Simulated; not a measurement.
# W4Cl: the cost of one run

Computed with an electronic-structure code (DFT PBE, scalar-relativistic, plane waves, PAW, unless a step's input says otherwise).

1 further run of the same task is left out (set aside as unsound or not needed).

## 1. Starting point

It takes space group Fm-3m (No. 225, cubic). Conventional cell: a = 4.037 Å, b = 4.037 Å, c = 4.037 Å, α = 90.00°, β = 90.00°, γ = 90.00°. Around W (site symmetry m-3m) lie 12 W at 2.85 Å.

Structure file:

```
CELL_PARAMETERS angstrom
0.00000 2.01859 2.01859
2.01859 0.00000 2.01859
2.01859 2.01859 0.00000
ATOMIC_POSITIONS crystal
W 0.00000 0.00000 0.00000
```

This cell was relaxed beforehand with the same method: volume 16.45 Å³/atom, gap on the mesh none (metal).

## 4. Setting up the map

Atoms count from 1 in the order of the input.

Cl is moved over the surface cell; relaxed at each place: the height of the adsorbate's atoms; substrate rigid; the origin of the map has the adsorbate above W4.

First coordinate, position of Cl5 along the first surface vector, from above W4: 6 values from 0.000 to 0.833, periodic. Second coordinate, position of Cl5 along the second surface vector, from above W4: 10 values from 0.0 to 0.9, periodic.

Relaxed at each point: the height of the adsorbate's atoms; substrate rigid. Points are written as (first, second).

The two vectors of the plane (Å): (2.855, 0.000, 0.000); (0.000, 4.037, 0.000).

(The set-up runs are not shown.)

## 5. The run at (2/6, 0/10) of the map's two axes

Input file input.yaml:

```yaml
crystal:
  lattice:
    - [2.8547213223, 0.0, 0.0]
    - [0.0, 4.0371856107, 0.0]
    - [0.0, 0.0, 19.45703276]
  atoms:
    - { symbol: W, position: [0.5, 0.5, 0.2055811926] }
    - { symbol: W, position: [0.0, 0.0, 0.2789408193] }
    - { symbol: W, position: [0.5, 0.5, 0.3513926704] }
    - { symbol: W, position: [0.0, 0.0, 0.4089540712] }
    - { symbol: Cl, position: [0.3333333333, 0.0, 0.5174670283] }
basis:
  ecutwfc: 420
kpoints:
  mp_grid: { grid: [9, 7, 1] }
hamiltonian:
  xc: pbe
  pseudopotentials: { kind: paw, paw: { folder: soft_1 } }
scf:
  occupations: { method: gaussian, width: 0.1 }
output:
  forces: true
  eigenvalues: true
relax:
  adjacent_minimum: "off"
  f_tol: 0.025
  max_steps: 16
  constraints: [{ sites: [0, 1, 2, 3] }, { sites: [4], fix: xy }]
efield:
  axis: 3
  dipole_correction: true
  ramp_width: 0.04
```

Started as:

```bash
$ dft run input.yaml --threads 2 --pin off --max-ram 6144MiB --backend cpu --events-out ev --progress --plain --runs-dir out
```

Q: Estimate wall time and peak memory on 2 threads of Arm Neoverse V2, shared host.

About 26 s, with a peak of 0.47 GiB.
